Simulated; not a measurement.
# BeBH3 (singlet): a spread of methods, bases and active spaces at distance B1–Be2 = 1.475 Å

Program: an electronic-structure code, Gaussian basis. Level of theory: the settings change from run to run. These are calculated values, not measurements.

### Step 1. The geometry

The geometry derives from a PBE0/def2-TZVP stationary point (not a proven minimum). One bond is set to the value named and the two fragments are kept rigid.

5 atoms, charge 0, spin multiplicity 1.

Atoms are counted from 1 here; the program's logs count them from 0.

Bond lengths: B1–Be2 1.475 Å, B1–H3 1.202 Å, B1–H4 1.202 Å, Be2–H5 1.341 Å. Angles: Be2–B1–H3 123.4°, Be2–B1–H4 123.4°, H3–B1–H4 113.2°, B1–Be2–H5 180.0°.

### Step 2. CCSD(T) on RHF/pcseg-2

in.yaml reads:

```yaml
crystal:
  periodic: [false, false, false]
  atoms:
    - {symbol: B, position_ang: [0.000000, 0.000000, 0.647671]}
    - {symbol: Be, position_ang: [0.000000, 0.000000, -0.827329]}
    - {symbol: H, position_ang: [0.000000, 1.003181, 1.309527]}
    - {symbol: H, position_ang: [0.000000, -1.003180, 1.309527]}
    - {symbol: H, position_ang: [0.000000, 0.000000, -2.168558]}
basis:
  gaussian: {orbitals: pcseg-2}
magnetization: {spin_polarized: false}
correlation: {method: ccsd_t, electrons: outside_noble_gas}
accuracy: high
output: {forces: true}
```

Launch:

```console
$ dft run in.yaml --threads 1 --pin off --events-out ev --progress --plain --max-ram 2393MiB
```

Q: Estimate wall time and peak memory on 1 thread of Arm Neoverse V1, shared host.

About 25 s, with a peak of 0.65 GiB.
